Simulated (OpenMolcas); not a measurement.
# Sm³⁺ among point charges: CASSCF levels and susceptibility

Aim: the splitting of the states of Sm³⁺ in the field of 6 point charges, its lowest levels with spin-orbit coupling and its magnetic susceptibility.

Method: state-averaged CASSCF, spin-orbit coupling by RASSI with atomic mean-field integrals. Code: OpenMolcas 26.06.

## Step 1: The system

* Species: Sm³⁺ (samarium, Z = 62, 59 electrons)
* Basis: ANO-RCC-VTZP [8s7p5d3f2g1h], 104 functions
* Scalar Hamiltonian: DKH2, point nucleus
* Inactive shells: 1s 2s 2p 3s 3p 3d 4s 4p 4d 5s 5p
* Active space: 5 electrons in 7 orbitals (4f)
* Some configurations of this space: 4f5
* Orbitals: optimised for the highest spin of each parity, averaged over all roots

Outer shells as boxes (Hund's rule):

4f5
```
4f [↑ ][↑ ][↑ ][↑ ][↑ ][  ][  ]
```

The ion sits among 6 point charges of -1 e arranged as an octahedron (Oh), 2.76 Å from the ion.

The work runs as a chain of OpenMolcas steps in one folder; each step below is one input file. Labels, J, g values, rates, χT and fits are worked out afterwards by a script from the matrices that RASSI stores. The input lists half of the charges; inversion (Group=XYZ) makes the rest.

## Step 2: Basis and integrals

a.inp reads:

```
&GATEWAY
Coord
1

Sm 0.0 0.0 0.0
Basis=ANO-RCC-VTZP
Group=XYZ
NoMove
AngMom=0.0 0.0 0.0
AMFI
XField
3 Angstrom 0
2.760000 0.000000 0.000000 -1.000000
0.000000 2.760000 0.000000 -1.000000
0.000000 0.000000 2.760000 -1.000000
&SEWARD
```

The run is started by

```sh
OMP_NUM_THREADS=1 MOLCAS_MEM=2252 MOLCAS_PROJECT=a pymolcas a.inp > a.log
```

The program printed:

```text
Basis set label: SM.ANO-RCC...8S7P5D3F2G1H.

      Electronic valence basis set:
      ------------------
      Associated Effective Charge  62.000000 au
      Associated Actual Charge     62.000000 au
      Nuclear Model: Point charge

      Shell  nPrim  nBasis  Cartesian Spherical Contaminant
         s      25       8        X
         p      22       7        X
         d      15       5                 X
         f      11       3                 X
         g       4       2                 X
         h       2       1                 X
                  Relativistic Douglas-Kroll-Hess integrals:
                    - DKH order of Hamiltonian: 2
                    - DKH order of Properties : 0
                  Atomic mean-field integrals
```

## Step 3: CASSCF: sextets of odd parity, 21 roots

a.inp reads:

```
&RASSCF
FileOrb=start.orb
Symmetry=2
Spin=6
nActEl=5 0 0
Inactive=15 12
Ras2=0 7
CIRoot=21 21 1
SDav=21
CIMx=300
Iter=120 100
PrWF=0.3
OrbListing=Nothing
MaxOrb=0
>>> COPY $Project.JobIph JOB001
```

The run is started by

```sh
OMP_NUM_THREADS=1 MOLCAS_MEM=2252 MOLCAS_PROJECT=a pymolcas a.inp > a.log
```

start.orb holds the contracted functions of the basis, ordered by shell, or the orbitals of the step before.

The program printed, shortened:

```text
[...]
      Number of active orbitals                  7
[...]
      Spin quantum number                      2.5
[...]
      Active orbitals                            0   7
[...]
      Number of CSFs                            21
      Number of root(s) required                21
[...]
      Convergence after 10 iterations
[...]
      Natural orbitals and occupation numbers for root  1
      sym 2:   0.951835   1.000000   0.951835   0.359530   0.688635   0.688635   0.359530
      Natural orbitals and occupation numbers for root  2
      sym 2:   0.348632   0.933564   0.348632   0.717804   1.000000   0.933564   0.717804
      Natural orbitals and occupation numbers for root  3
      sym 2:   0.357472   1.000000   0.695454   0.947073   0.357472   0.695454   0.947073
::    RASSCF root number  1 Total energy: -10420.55678333
::    RASSCF root number  2 Total energy: -10420.55678333
::    RASSCF root number  3 Total energy: -10420.55678333
[...]
::    RASSCF root number 18 Total energy: -10420.52578243
::    RASSCF root number 19 Total energy: -10420.41345783
::    RASSCF root number 20 Total energy: -10420.41345783
::    RASSCF root number 21 Total energy: -10420.41345783
```

## Step 4: CASSCF: quartets of odd parity, 162 roots

a.inp reads:

```
&RASSCF
FileOrb=start.orb
Symmetry=2
Spin=4
nActEl=5 0 0
Inactive=15 12
Ras2=0 7
CIRoot=162 162 1
SDav=224
CIMx=300
Iter=120 100
PrWF=0.3
OrbListing=Nothing
MaxOrb=0
CIOnly
>>> COPY $Project.JobIph JOB002
```

The program printed, shortened:

```text
[...]
      Number of active orbitals                  7
[...]
      Spin quantum number                      1.5
[...]
      Active orbitals                            0   7
[...]
      Number of CSFs                           224
      Number of root(s) required               162
[...]
      Natural orbitals and occupation numbers for root  1
      sym 2:   0.603430   0.958378   0.743778   0.603430   0.603430   0.743778   0.743778
      Natural orbitals and occupation numbers for root  2
      sym 2:   0.571885   0.923800   0.863485   0.594031   0.589554   0.700225   0.757020
      Natural orbitals and occupation numbers for root  3
      sym 2:   0.571593   0.924464   0.597198   0.585375   0.862779   0.760067   0.698524
::    RASSCF root number  1 Total energy: -10420.45473234
::    RASSCF root number  2 Total energy: -10420.45467871
::    RASSCF root number  3 Total energy: -10420.45467871
[...]
::    RASSCF root number 27 Total energy: -10420.45303333
::    RASSCF root number 28 Total energy: -10420.45290753
::    RASSCF root number 29 Total energy: -10420.45283881
::    RASSCF root number 30 Total energy: -10420.45283881
```

CIOnly: the orbitals of an earlier block are kept, and only the CI is solved.

## Step 5: Reference wave functions, doublets of odd parity, 162 roots

a.inp reads:

```
&RASSCF
FileOrb=start.orb
Symmetry=2
Spin=2
nActEl=5 0 0
Inactive=15 12
Ras2=0 7
CIRoot=162 162 1
SDav=490
CIMx=300
Iter=120 100
PrWF=0.3
OrbListing=Nothing
MaxOrb=0
CIOnly
>>> COPY $Project.JobIph JOB003
```

The program printed, shortened:

```text
[...]
      Number of active orbitals                  7
[...]
      Spin quantum number                      0.5
[...]
      Active orbitals                            0   7
[...]
      Number of CSFs                           490
      Number of root(s) required               162
[...]
      Natural orbitals and occupation numbers for root  1
      sym 2:   0.661778   0.958137   0.785607   0.493268   0.792482   0.626787   0.681942
      Natural orbitals and occupation numbers for root  2
      sym 2:   0.823237   0.964866   0.478962   0.670496   0.601474   0.704043   0.756923
      Natural orbitals and occupation numbers for root  3
      sym 2:   0.480403   0.964519   0.720845   0.602090   0.651072   0.820522   0.760549
::    RASSCF root number  1 Total energy: -10420.40347841
::    RASSCF root number  2 Total energy: -10420.40347841
::    RASSCF root number  3 Total energy: -10420.40347841
[...]
::    RASSCF root number 27 Total energy: -10420.39601667
::    RASSCF root number 28 Total energy: -10420.39601667
::    RASSCF root number 29 Total energy: -10420.39601667
::    RASSCF root number 30 Total energy: -10420.39598255
```

CIOnly: the orbitals of an earlier block are kept, and only the CI is solved.

## Step 6: State interaction with spin-orbit coupling

a.inp reads:

```
&RASSI
NrOfJobIphs=3 21 108 41
1 2 3 4 5 6 7 8 9 10 11 12 13 14 15 16 17 18 19 20 21
1 2 3 4 5 6 7 8 9 10 11 12 13 14 15 16 17 18 19 20 21 22 23 24 25 26 27
28 29 30 31 32 33 34 35 36 37 38 39 40 41 42 43 44 45 46 47 48 49 50 51
52 53 54 55 56 57 58 59 60 61 62 63 64 65 66 67 68 69 70 71 72 73 74 75
76 77 78 79 80 81 82 83 84 85 86 87 88 89 90 91 92 93 94 95 96 97 98 99
100 101 102 103 104 105 106 107 108
1 2 3 4 5 6 7 8 9 10 11 12 13 14 15 16 17 18 19 20 21 22 23 24 25 26 27
28 29 30 31 32 33 34 35 36 37 38 39 40 41
IphNames
JOB001
JOB002
JOB003
EJob
SpinOrbit
DIPRint=1.0
SOCoupling=1000.0
Subsets=2
Property=9
'ANGMOM' 1 'ANGMOM' 2 'ANGMOM' 3 'MLTPL  1' 1 'MLTPL  1' 2 'MLTPL  1' 3
'AMFI' 1 'AMFI' 2 'AMFI' 3
SOProperty=3
'ANGMOM' 1 'ANGMOM' 2 'ANGMOM' 3
```

The program printed, shortened:

```text
SPIN-FREE ENERGIES:
  (Shifted by EMIN (a.u.) =     -10420.5567833316)
 SF State       Relative EMIN(au)   Rel lowest level(eV)    D:o, cm**(-1)      L_eff
     1             0.0000000000        0.0000000000              0.0000         5.0
     2             0.0000000000        0.0000000000              0.0000         5.0
     3             0.0000000000        0.0000000000              0.0000         5.0
     4             0.0000811722        0.0022088069             17.8152         5.0
     5             0.0000811722        0.0022088069             17.8152         5.0
     6             0.0003820547        0.0103962368             83.8513         5.0
     7             0.0003820547        0.0103962368             83.8513         5.0
     8             0.0003820547        0.0103962368             83.8513         5.0
     9             0.0005626234        0.0153097633            123.4816         5.0
    10             0.0005626234        0.0153097633            123.4816         5.0
[...]
Eigenvalues of complex Hamiltonian:
   -----------------------------------
  (Shifted by EMIN (a.u.) =     -10420.5567833316)
 SO State       Relative EMIN(au)   Rel lowest level(eV)    D:o, cm**(-1)     J-value
     1            -0.0205422981        0.0000000000              0.0000         2.0
     2            -0.0205422981        0.0000000000              0.0000         2.0
     3            -0.0203602668        0.0049533243             39.9513         1.4
     4            -0.0203602668        0.0049533243             39.9513         1.4
     5            -0.0203602668        0.0049533231             39.9512         2.5
     6            -0.0203602668        0.0049533231             39.9512         2.5
     7            -0.0155434169        0.1360264859           1097.1276         2.8
     8            -0.0155434169        0.1360264859           1097.1276         2.8
     9            -0.0154791090        0.1377763947           1111.2416         2.5
    10            -0.0154791090        0.1377763945           1111.2416         3.1
    11            -0.0154791090        0.1377763947           1111.2416         2.5
[...]
```

Time for these steps: 71 s (1 thread, shared host).

States without spin-orbit coupling:

| state | degeneracy | E (cm-1) | free-ion L (%) |
| --- | --- | --- | --- |
| 6T1 | 3 | 0 | H (100) |
| 6E | 2 | 18 | H (100) |
| 6T2 | 3 | 84 | H (100) |
| 6T1 | 3 | 123 | H (100) |
| 6A2 | 1 | 6764 | F (100) |
| 6T2 | 3 | 6782 | F (100) |
| 6T1 | 3 | 6804 | F (100) |
| 4A1 | 1 | 22398 | I (100) |
| 4T1 | 3 | 22409 | I (99) |
| 4T2 | 3 | 22424 | I (98) |
| 4A2 | 1 | 22481 | I (93) |
| 4T2 | 3 | 22509 | I (99) |
| 4E | 2 | 22518 | I (100) |
| 4A2 | 1 | 22691 | F (92) |
| 4T2 | 3 | 22724 | F (94) |
| 4T1 | 3 | 22747 | F (94) |
| 4A2 | 1 | 22753 | M (98) |
| 4T2 | 3 | 22761 | M (96) |
| 4T1 | 3 | 22770 | M (94) |
| 4A1 | 1 | 22798 | M (100) |
| 4T1 | 3 | 22813 | M (100) |
| 4E | 2 | 22818 | M (100) |
| 4T2 | 3 | 22900 | M (100) |
| 4T1 | 3 | 22901 | M (100) |

With spin-orbit coupling:

```
E (cm-1)  Degeneracy  Label  2S+1     J  abs mJ (%)               g
     0.0           2     Γ7     6  2.50    3/2 (83)  0.36 0.36 0.36
    40.0           4     Γ8     6  2.50    1/2 (50)                
    1097           2     Γ6     6  3.50    1/2 (58)  1.99 1.99 1.99
    1111           4     Γ8     6  3.50    3/2 (37)                
    1121           2     Γ7     6  3.50    5/2 (75)  2.36 2.36 2.36
    2391           2     Γ6     6  4.50    1/2 (58)  3.98 3.98 3.98
    2401           4     Γ8     6  4.50    3/2 (41)                
    2414           4     Γ8     6  4.50    7/2 (44)                
    3847           4     Γ8     6  5.50    1/2 (38)                
    3851           2     Γ7     6  5.50    3/2 (46)  4.42 4.42 4.42
    3851           4     Γ8     6  5.50    5/2 (39)                
    3852           2     Γ6     6  5.50    7/2 (73)  4.37 4.37 4.37
    5378           2     Γ6     6  6.50    9/2 (69)  6.37 6.37 6.37
    5383           4     Γ8     6  6.50    7/2 (35)                
    5389           2     Γ7     6  6.50    5/2 (49)  2.99 2.99 2.99
    5407           2     Γ7     6  6.50    3/2 (51)  3.85 3.85 3.85
    5410           4     Γ8     6  6.50    1/2 (42)                
    6963           4     Γ8     6  7.50   11/2 (41)                
    6983           4     Γ8     6  7.50    7/2 (38)                
    7007           2     Γ7     6  7.50   13/2 (40)  7.53 7.53 7.53
    7049           4     Γ8     6  7.50   15/2 (32)                
    7055           2     Γ6     6  7.50    1/2 (52)  6.65 6.65 6.65
    8171           2     Γ6     6  0.50   1/2 (100)  0.65 0.65 0.65
    8464           4     Γ8     6  1.50    1/2 (50)
```

The table of states holds 24 of 67 computed; the rest, higher up, is left out. Principal g values are given for doublets only; a zero marks a field direction without first-order Zeeman splitting.

Powder χT (cm³ K/mol): 0.02 at 2 K, 0.03 at 5 K, 0.04 at 10 K, 0.07 at 20 K, 0.12 at 50 K, 0.16 at 100 K, 0.19 at 150 K, 0.23 at 200 K, 0.27 at 250 K, 0.31 at 300 K.

Stevens parameters of the J = 5/2 multiplet, 40 cm⁻¹ wide (cm⁻¹): B40 = 1.109e-01, B44 = 5.553e-01.

## Step 7: Outcome

| quantity | value |
| --- | --- |
| method | CASSCF |
| spin-free ground state | 6T1, 3-fold in its orbital part |
| first state of the same spin within the active space | 6E at 17.8 cm⁻¹ |
| lowest level | 2-fold Γ7, g = 0.36, 0.36, 0.36 |
| next level | 40.0 cm⁻¹ |
| χT at 300 K | 0.31 cm³ K/mol |
| effective moment at 300 K | 1.56 μB |

The spin-free ground state (6T1) comes to 100 % from free-ion H terms and keeps the highest spin of the shell. The quartets, doublets rest on orbitals optimised for another spin in at least one step, which raises them against the optimised states. Not all states of the active space went into the spin-orbit step. High states of lower spin are left out of the spin-orbit mixing, and CASSCF puts spin-flip levels too high. Point charges carry no covalency, so the field is a model and not that of real ligands.

The OpenMolcas run behind this took 71 s of wall time on one thread (processor not recorded).
